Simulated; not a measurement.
**H started on an O site in orthorhombic Pca2_1 HfO2, 96 atoms, charge +1**

Wanted: geometry and frontier levels of the defect cell, compared across PBEsol, HSE06 and r²SCAN.

All numbers are computed with an electronic-structure code (PAW, plane waves).

### Step 1. Starting point

96 atoms (32 Hf, 63 O, 1 H); a = 10.457 Å, b = 10.035 Å, c = 10.083 Å, α = 90.00°, β = 90.00°, γ = 90.00°. All atoms were shaken off their sites by about 0.02 Å along each axis; atoms next to an added one may be pushed further to make room. Defect site 1: (0.617, 0.270, 0.500).

Plan of the steps: (2) PBEsol relaxation at the single k point (¼, ¼, ¼), on 1 × NVIDIA GB200 with 8 threads of Arm Neoverse-V2; (3) HSE06 single point at the single k point (¼, ¼, ¼), on 1 × NVIDIA GB200 with 8 threads of Arm Neoverse-V2; (4) r²SCAN single point at the single k point (¼, ¼, ¼), on 1 × NVIDIA GB200 with 8 threads of Arm Neoverse-V2.

### Step 2. PBEsol relaxation in the fixed cell

File in.yaml:

```yaml
crystal:
  lattice:
    - [10.456577, 0.000000, 0.000000]
    - [0.000000, 10.034553, 0.000000]
    - [0.000000, 0.000000, 10.083143]
  atoms:
    - { symbol: Hf, position: [0.017917, 0.129593, 0.123440] }
    - { symbol: Hf, position: [0.015080, 0.133749, 0.627235] }
    - { symbol: Hf, position: [0.014514, 0.634583, 0.121998] }
    - { symbol: Hf, position: [0.016749, 0.633355, 0.623247] }
    - { symbol: Hf, position: [0.515808, 0.134874, 0.123944] }
    - { symbol: Hf, position: [0.517382, 0.133457, 0.624267] }
    - { symbol: Hf, position: [0.515927, 0.632970, 0.122146] }
    - { symbol: Hf, position: [0.514914, 0.635999, 0.622650] }
    - { symbol: Hf, position: [0.481291, 0.363090, 0.371765] }
    - { symbol: Hf, position: [0.485909, 0.369061, 0.873652] }
    - { symbol: Hf, position: [0.482405, 0.867544, 0.373998] }
    - { symbol: Hf, position: [0.482419, 0.866853, 0.876220] }
    - { symbol: Hf, position: [0.985536, 0.365625, 0.374384] }
    - { symbol: Hf, position: [0.986045, 0.364854, 0.871929] }
    - { symbol: Hf, position: [0.982890, 0.867422, 0.374302] }
    - { symbol: Hf, position: [0.982540, 0.863089, 0.871699] }
    - { symbol: Hf, position: [0.269147, 0.368209, 0.122989] }
    - { symbol: Hf, position: [0.266021, 0.363740, 0.623778] }
    - { symbol: Hf, position: [0.270258, 0.866219, 0.124063] }
    - { symbol: Hf, position: [0.266033, 0.866199, 0.625815] }
    - { symbol: Hf, position: [0.764844, 0.365330, 0.122317] }
    - { symbol: Hf, position: [0.768723, 0.366874, 0.622099] }
    - { symbol: Hf, position: [0.762992, 0.865410, 0.122547] }
    - { symbol: Hf, position: [0.763626, 0.866150, 0.621535] }
    - { symbol: Hf, position: [0.231301, 0.135139, 0.372024] }
    - { symbol: Hf, position: [0.232751, 0.133528, 0.876399] }
    - { symbol: Hf, position: [0.230547, 0.627370, 0.378459] }
    - { symbol: Hf, position: [0.234460, 0.633752, 0.875313] }
    - { symbol: Hf, position: [0.734876, 0.132330, 0.373950] }
    - { symbol: Hf, position: [0.731668, 0.133357, 0.874452] }
    - { symbol: Hf, position: [0.732583, 0.634206, 0.375396] }
    - { symbol: Hf, position: [0.734304, 0.635069, 0.877701] }
    - { symbol: O, position: [0.183944, 0.035668, 0.054180] }
    - { symbol: O, position: [0.180064, 0.040307, 0.557802] }
    - { symbol: O, position: [0.180603, 0.537336, 0.056888] }
    - { symbol: O, position: [0.186021, 0.533839, 0.554015] }
    - { symbol: O, position: [0.681788, 0.035711, 0.054147] }
    - { symbol: O, position: [0.683270, 0.035949, 0.556584] }
    - { symbol: O, position: [0.684274, 0.534912, 0.055564] }
    - { symbol: O, position: [0.687067, 0.534763, 0.554281] }
    - { symbol: O, position: [0.313591, 0.463599, 0.302652] }
    - { symbol: O, position: [0.317089, 0.460448, 0.804657] }
    - { symbol: O, position: [0.312981, 0.960604, 0.301503] }
    - { symbol: O, position: [0.316943, 0.961659, 0.805857] }
    - { symbol: O, position: [0.818445, 0.465378, 0.305831] }
    - { symbol: O, position: [0.816006, 0.466459, 0.808828] }
    - { symbol: O, position: [0.820675, 0.962315, 0.302506] }
    - { symbol: O, position: [0.817756, 0.963471, 0.807865] }
    - { symbol: O, position: [0.435158, 0.459059, 0.059008] }
    - { symbol: O, position: [0.433769, 0.462479, 0.552030] }
    - { symbol: O, position: [0.431177, 0.965608, 0.055600] }
    - { symbol: O, position: [0.431018, 0.965447, 0.557140] }
    - { symbol: O, position: [0.937248, 0.462352, 0.055109] }
    - { symbol: O, position: [0.932958, 0.466167, 0.555410] }
    - { symbol: O, position: [0.932445, 0.964574, 0.055117] }
    - { symbol: O, position: [0.934192, 0.961921, 0.558136] }
    - { symbol: O, position: [0.063377, 0.036262, 0.308445] }
    - { symbol: O, position: [0.069586, 0.034891, 0.802680] }
    - { symbol: O, position: [0.064722, 0.536595, 0.309260] }
    - { symbol: O, position: [0.067471, 0.533009, 0.806835] }
    - { symbol: O, position: [0.565963, 0.035235, 0.304596] }
    - { symbol: O, position: [0.563926, 0.035379, 0.804740] }
    - { symbol: O, position: [0.563627, 0.537608, 0.303107] }
    - { symbol: O, position: [0.568206, 0.538717, 0.808855] }
    - { symbol: O, position: [0.385031, 0.231222, 0.247306] }
    - { symbol: O, position: [0.380102, 0.229416, 0.745753] }
    - { symbol: O, position: [0.382805, 0.731781, 0.252911] }
    - { symbol: O, position: [0.380447, 0.728749, 0.748450] }
    - { symbol: O, position: [0.882403, 0.232705, 0.253639] }
    - { symbol: O, position: [0.880546, 0.225979, 0.747685] }
    - { symbol: O, position: [0.885493, 0.727513, 0.250543] }
    - { symbol: O, position: [0.883242, 0.728230, 0.747637] }
    - { symbol: O, position: [0.132646, 0.268331, 0.253866] }
    - { symbol: O, position: [0.136759, 0.270160, 0.746920] }
    - { symbol: O, position: [0.134566, 0.774142, 0.249323] }
    - { symbol: O, position: [0.136977, 0.776528, 0.744851] }
    - { symbol: O, position: [0.634303, 0.272833, 0.253414] }
    - { symbol: O, position: [0.631436, 0.265155, 0.752562] }
    - { symbol: O, position: [0.636903, 0.773463, 0.249611] }
    - { symbol: O, position: [0.635927, 0.770259, 0.750987] }
    - { symbol: O, position: [0.116587, 0.266773, 0.502089] }
    - { symbol: O, position: [0.114743, 0.270678, 0.999531] }
    - { symbol: O, position: [0.116354, 0.773623, 0.498065] }
    - { symbol: O, position: [0.117063, 0.769545, 0.000803] }
    - { symbol: O, position: [0.620613, 0.269367, 0.001185] }
    - { symbol: O, position: [0.616378, 0.774053, 0.501635] }
    - { symbol: O, position: [0.619539, 0.769545, 0.999569] }
    - { symbol: O, position: [0.367218, 0.231935, 0.499038] }
    - { symbol: O, position: [0.369682, 0.230548, 0.999718] }
    - { symbol: O, position: [0.365283, 0.731424, 0.503136] }
    - { symbol: O, position: [0.365313, 0.729427, 0.999646] }
    - { symbol: O, position: [0.869119, 0.230404, 0.498462] }
    - { symbol: O, position: [0.868644, 0.232263, 0.000197] }
    - { symbol: O, position: [0.870840, 0.733851, 0.500693] }
    - { symbol: O, position: [0.866720, 0.732124, 0.002048] }
    - { symbol: H, position: [0.618162, 0.269207, 0.497886] }
  symmetry: { detect: false }
kpoints:
  mp_grid: { grid: [1, 1, 1], shift: [0.25, 0.25, 0.25] }
hamiltonian:
  xc: pbesol
total_charge: 1
scf:
  occupations: { method: fermi_dirac, width: 0.01 }
relax:
  f_tol: 0.03
  max_steps: 80
  escape_saddle: false
  adjacent_minimum: "off"
output:
  forces: true
  eigenvalues: true
  populations: true
  charged_corrections: { epsilon: 28 }
```

Started as:

```sh
dft run in.yaml --threads 8 --pin off --max-ram 118750MiB --runs-dir r --events-out ev --progress --plain --backend cuda --devices 0, --max-vram 170GiB
```

The log of this run was not kept. Its report gave:

| item | value |
| --- | --- |
| plane waves | 20751 |
| k points | 1 |
| bands | 726 |
| electrons | 1210 |
| SCF iterations of the last step | 6 |
| free energy (eV) | -534677.4011 |
| E at zero smearing (eV) | -534677.4011 |
| Fermi energy (eV) | 16.906 |
| largest force (eV/Å) | 0.036 on atom 6 |
| monopole term (eV) | 0.072 |

Wall time 8.3 s (1 × NVIDIA GB200 with 8 threads of Arm Neoverse-V2, shared host); peak host memory 2 GiB.

The walk:

| accepted step | energy change (eV) | largest force component (eV/Å) | SCF cycles |
| --- | --- | --- | --- |
| 1 | 0.000 | 1.787 | 8 |
| 2 | -1.129 | 1.174 | 7 |
| 3 | -1.628 | 0.376 | 6 |
| 4 | -1.764 | 0.104 | 6 |
| 5 | -1.771 | 0.073 | 8 |
| 6 | -1.773 | 0.037 | 7 |
| 7 | -1.773 | 0.025 | 6 |

Largest shifts, less the median shift:

| atom | shift (Å) | dx | dy | dz |
| --- | --- | --- | --- | --- |
| O92 | 0.136 | -0.121 | 0.055 | 0.027 |
| O78 | 0.124 | 0.012 | 0.045 | -0.115 |
| Hf22 | 0.122 | 0.036 | 0.066 | 0.096 |
| H96 | 0.112 | -0.092 | -0.063 | 0.003 |
| O76 | 0.093 | -0.040 | -0.063 | 0.057 |
| O40 | 0.093 | -0.063 | -0.051 | -0.045 |
| O56 | 0.087 | -0.032 | 0.055 | -0.059 |
| O70 | 0.084 | 0.047 | 0.054 | 0.044 |

The shell about the placed atom H96 (Å):

| atom | before (Å) | after (Å) | own shift (Å) |
| --- | --- | --- | --- |
| Hf6 | 2.142 | 2.127 | 0.074 |
| Hf9 | 2.134 | 2.149 | 0.065 |
| Hf29 | 2.222 | 2.266 | 0.035 |
| O38 | 2.508 | 2.418 | 0.058 |
| O77 | 2.471 | 2.433 | 0.053 |
| Hf22 | 2.238 | 2.437 | 0.123 |
| O78 | 2.572 | 2.463 | 0.124 |
| O88 | 2.651 | 2.530 | 0.048 |

Spacing of the frontier levels at the single k point (¼, ¼, ¼): 4.24 eV (14.783 to 19.027 eV). This point lies off Γ, so the spacing can exceed the gap by much.

### Step 3. HSE06 on the final geometry

File in.yaml:

```yaml
crystal:
  lattice:
    - [10.456577, 0.000000, 0.000000]
    - [0.000000, 10.034553, 0.000000]
    - [0.000000, 0.000000, 10.083143]
  atoms:
    - { symbol: Hf, position: [0.016240, 0.133386, 0.124767] }
    - { symbol: Hf, position: [0.016341, 0.133526, 0.625741] }
    - { symbol: Hf, position: [0.016746, 0.633449, 0.124481] }
    - { symbol: Hf, position: [0.017940, 0.635285, 0.625247] }
    - { symbol: Hf, position: [0.516279, 0.133264, 0.124713] }
    - { symbol: Hf, position: [0.512361, 0.128889, 0.626688] }
    - { symbol: Hf, position: [0.516310, 0.633665, 0.123297] }
    - { symbol: Hf, position: [0.516317, 0.633545, 0.623713] }
    - { symbol: Hf, position: [0.479434, 0.369301, 0.371940] }
    - { symbol: Hf, position: [0.483482, 0.366563, 0.873713] }
    - { symbol: Hf, position: [0.483509, 0.864645, 0.373240] }
    - { symbol: Hf, position: [0.483021, 0.865640, 0.874095] }
    - { symbol: Hf, position: [0.982815, 0.366656, 0.374407] }
    - { symbol: Hf, position: [0.986572, 0.366328, 0.876958] }
    - { symbol: Hf, position: [0.984233, 0.865264, 0.373713] }
    - { symbol: Hf, position: [0.984160, 0.866373, 0.874760] }
    - { symbol: Hf, position: [0.266037, 0.364755, 0.123184] }
    - { symbol: Hf, position: [0.266449, 0.365560, 0.624775] }
    - { symbol: Hf, position: [0.266336, 0.866190, 0.124421] }
    - { symbol: Hf, position: [0.266335, 0.865131, 0.624240] }
    - { symbol: Hf, position: [0.766692, 0.366799, 0.125625] }
    - { symbol: Hf, position: [0.772588, 0.373455, 0.631632] }
    - { symbol: Hf, position: [0.766484, 0.866113, 0.122497] }
    - { symbol: Hf, position: [0.766400, 0.867735, 0.623788] }
    - { symbol: Hf, position: [0.232885, 0.132915, 0.374429] }
    - { symbol: Hf, position: [0.234074, 0.132803, 0.874647] }
    - { symbol: Hf, position: [0.233121, 0.634125, 0.374198] }
    - { symbol: Hf, position: [0.233944, 0.633462, 0.874674] }
    - { symbol: Hf, position: [0.735585, 0.129076, 0.372934] }
    - { symbol: Hf, position: [0.734074, 0.134865, 0.873699] }
    - { symbol: Hf, position: [0.733843, 0.634593, 0.372532] }
    - { symbol: Hf, position: [0.733211, 0.636099, 0.874823] }
    - { symbol: O, position: [0.183744, 0.035267, 0.055278] }
    - { symbol: O, position: [0.184265, 0.035641, 0.556140] }
    - { symbol: O, position: [0.183804, 0.534946, 0.055086] }
    - { symbol: O, position: [0.185945, 0.535839, 0.555803] }
    - { symbol: O, position: [0.684233, 0.036872, 0.055638] }
    - { symbol: O, position: [0.681942, 0.041272, 0.554973] }
    - { symbol: O, position: [0.683991, 0.535863, 0.054721] }
    - { symbol: O, position: [0.681476, 0.529654, 0.549882] }
    - { symbol: O, position: [0.317023, 0.463696, 0.305150] }
    - { symbol: O, position: [0.317115, 0.464257, 0.804492] }
    - { symbol: O, position: [0.316425, 0.963599, 0.306353] }
    - { symbol: O, position: [0.316798, 0.964052, 0.804527] }
    - { symbol: O, position: [0.817490, 0.465917, 0.304097] }
    - { symbol: O, position: [0.819149, 0.466507, 0.806948] }
    - { symbol: O, position: [0.816374, 0.963928, 0.303616] }
    - { symbol: O, position: [0.815995, 0.965850, 0.804437] }
    - { symbol: O, position: [0.433550, 0.464237, 0.054247] }
    - { symbol: O, position: [0.437077, 0.460222, 0.555088] }
    - { symbol: O, position: [0.434161, 0.964648, 0.055629] }
    - { symbol: O, position: [0.434641, 0.960677, 0.556523] }
    - { symbol: O, position: [0.934140, 0.463376, 0.056880] }
    - { symbol: O, position: [0.936654, 0.466057, 0.556224] }
    - { symbol: O, position: [0.933796, 0.964272, 0.054703] }
    - { symbol: O, position: [0.931573, 0.967391, 0.552319] }
    - { symbol: O, position: [0.066201, 0.035177, 0.305176] }
    - { symbol: O, position: [0.066386, 0.035440, 0.804308] }
    - { symbol: O, position: [0.066786, 0.535599, 0.305802] }
    - { symbol: O, position: [0.066661, 0.536197, 0.805592] }
    - { symbol: O, position: [0.565940, 0.035857, 0.306321] }
    - { symbol: O, position: [0.565461, 0.036420, 0.806150] }
    - { symbol: O, position: [0.565819, 0.536638, 0.303939] }
    - { symbol: O, position: [0.568373, 0.534643, 0.803327] }
    - { symbol: O, position: [0.382198, 0.229808, 0.249539] }
    - { symbol: O, position: [0.382739, 0.229390, 0.750786] }
    - { symbol: O, position: [0.382497, 0.728914, 0.249587] }
    - { symbol: O, position: [0.383319, 0.728869, 0.749752] }
    - { symbol: O, position: [0.883041, 0.228938, 0.251047] }
    - { symbol: O, position: [0.885423, 0.231375, 0.752130] }
    - { symbol: O, position: [0.882931, 0.730557, 0.249411] }
    - { symbol: O, position: [0.882625, 0.731935, 0.749037] }
    - { symbol: O, position: [0.132799, 0.270377, 0.250693] }
    - { symbol: O, position: [0.134319, 0.270091, 0.750937] }
    - { symbol: O, position: [0.132856, 0.770118, 0.250191] }
    - { symbol: O, position: [0.133559, 0.770308, 0.750532] }
    - { symbol: O, position: [0.632956, 0.271889, 0.258392] }
    - { symbol: O, position: [0.633002, 0.269626, 0.741232] }
    - { symbol: O, position: [0.632755, 0.770974, 0.249125] }
    - { symbol: O, position: [0.632741, 0.770382, 0.748994] }
    - { symbol: O, position: [0.115336, 0.268988, 0.500682] }
    - { symbol: O, position: [0.117817, 0.269172, 0.000880] }
    - { symbol: O, position: [0.117442, 0.770529, 0.500013] }
    - { symbol: O, position: [0.117245, 0.769810, 0.000263] }
    - { symbol: O, position: [0.617332, 0.270771, 0.999816] }
    - { symbol: O, position: [0.618004, 0.769656, 0.500070] }
    - { symbol: O, position: [0.617458, 0.770487, 0.999111] }
    - { symbol: O, position: [0.370064, 0.228303, 0.499837] }
    - { symbol: O, position: [0.367484, 0.229525, 0.999819] }
    - { symbol: O, position: [0.367821, 0.727985, 0.499750] }
    - { symbol: O, position: [0.367354, 0.730553, 0.999727] }
    - { symbol: O, position: [0.857924, 0.235869, 0.501156] }
    - { symbol: O, position: [0.866855, 0.230242, 0.000756] }
    - { symbol: O, position: [0.866705, 0.730401, 0.500120] }
    - { symbol: O, position: [0.867534, 0.729704, 0.999496] }
    - { symbol: H, position: [0.609723, 0.262943, 0.498278] }
  symmetry: { detect: false }
kpoints:
  mp_grid: { grid: [1, 1, 1], shift: [0.25, 0.25, 0.25] }
hamiltonian:
  xc: hse06
total_charge: 1
scf:
  occupations: { method: fermi_dirac, width: 0.01 }
output:
  forces: true
  eigenvalues: true
  populations: true
  charged_corrections: { epsilon: 28 }
  eigenstates: { kpoints: [[0.25, 0.25, 0.25]], e_range: [-6.0, 6.0], localisation: true }
```

Started as:

```sh
dft run in.yaml --threads 8 --pin off --max-ram 118750MiB --runs-dir r --events-out ev --progress --plain --backend cuda --devices 0, --max-vram 170GiB
```

Only the run's report was kept, not its log:

| item | value |
| --- | --- |
| plane waves | 20751 |
| k points | 1 |
| bands | 726 |
| electrons | 1210 |
| SCF iterations | 20 |
| outer exchange loops | 3 |
| free energy (eV) | -539041.1637 |
| E at zero smearing (eV) | -539041.1637 |
| Fermi energy (eV) | 16.805 |
| largest force (eV/Å) | 0.133 on atom 30 |
| monopole term (eV) | 0.072 |

Run time: 50 s. Hardware: 1 × NVIDIA GB200 with 8 threads of Arm Neoverse-V2, shared host; peak host memory 4.9 GiB.

Top filled level 13.839 eV, lowest empty level 19.770 eV: 5.93 eV apart at the single k point (¼, ¼, ¼). This point lies off Γ, so the spacing can exceed the gap by much.

The states next to the gap (eigenstates.tsv), from the top filled level:

| level (eV) | spin | filling | atoms sharing it | main element | its share | largest atom |
| --- | --- | --- | --- | --- | --- | --- |
| -0.22 | both | 2.00 | 35.0 | O | 0.94 | – |
| -0.20 | both | 2.00 | 40.0 | O | 0.95 | – |
| -0.18 | both | 2.00 | 31.8 | O | 0.95 | – |
| -0.14 | both | 2.00 | 34.3 | O | 0.90 | – |
| -0.10 | both | 2.00 | 29.2 | O | 0.95 | – |
| -0.02 | both | 2.00 | 26.8 | O | 0.96 | – |
| 0.00 | both | 2.00 | 31.2 | O | 0.95 | – |
| 5.93 | both | 0.00 | 16.8 | Hf | 0.53 | H96 (0.13) |

The largest force by HSE06 is 0.13 eV/Å, on Hf30: the geometry is not this level's minimum.

### Step 4. Single point with r²SCAN

in.yaml: that of step 3 with these lines changed.

```diff
@@ -106,3 +106,3 @@
 hamiltonian:
-  xc: hse06
+  xc: r2scan
 total_charge: 1
```

Started as:

```sh
dft run in.yaml --threads 8 --pin off --max-ram 118750MiB --runs-dir r --events-out ev --progress --plain --backend cuda --devices 0, --max-vram 170GiB
```

Only the run's report was kept, not its log:

| item | value |
| --- | --- |
| plane waves | 26847 |
| k points | 1 |
| bands | 726 |
| electrons | 1210 |
| SCF iterations | 10 |
| free energy (eV) | -539506.4188 |
| E at zero smearing (eV) | -539506.4188 |
| Fermi energy (eV) | 16.968 |
| largest force (eV/Å) | 0.077 on atom 18 |
| monopole term (eV) | 0.072 |

It took 4.8 s on 1 × NVIDIA GB200 with 8 threads of Arm Neoverse-V2, shared host; peak host memory 3.6 GiB.

Spacing of the frontier levels at the single k point (¼, ¼, ¼): 4.83 eV (14.552 to 19.383 eV). This point lies off Γ, so the spacing can exceed the gap by much.

Frontier states and how far they spread:

| level (eV) | spin | filling | atoms sharing it | main element | its share | largest atom |
| --- | --- | --- | --- | --- | --- | --- |
| -0.21 | both | 2.00 | 31.1 | O | 0.94 | – |
| -0.19 | both | 2.00 | 38.9 | O | 0.95 | – |
| -0.16 | both | 2.00 | 34.5 | O | 0.95 | – |
| -0.14 | both | 2.00 | 26.9 | O | 0.93 | – |
| -0.09 | both | 2.00 | 29.4 | O | 0.95 | – |
| -0.01 | both | 2.00 | 30.5 | O | 0.96 | – |
| 0.00 | both | 2.00 | 35.7 | O | 0.96 | – |
| 4.83 | both | 0.00 | 17.6 | Hf | 0.55 | H96 (0.12) |

The largest force by r²SCAN is only 0.08 eV/Å (on Hf18), so the positions lie close to this level's own in this cell.

### Step 5. Results

| level | time | top filled to lowest empty (eV) |
| --- | --- | --- |
| PBEsol, relaxation | 8.3 s (GPU) | 4.24 |
| HSE06 | 50 s (GPU) | 5.93 |
| r²SCAN | 4.8 s (GPU) | 4.83 |

| quantity | value |
| --- | --- |
| relaxation | 7 recorded steps, 1.77 eV gained |
| largest shift | 0.14 Å (O92) |

**What this shows.** The relaxation lowers the energy by 1.77 eV; the largest shift is 0.14 Å (O92). Part of this undoes the random shake of the start. At the same k points, PBEsol gives a spacing 1.69 eV smaller and r²SCAN gives a spacing 1.10 eV smaller than the 5.93 eV of HSE06. In a defect cell this spacing can involve defect levels, so it need not be the gap. The HSE06 single point took about 10 times as long as the r²SCAN one on the same kind of device.
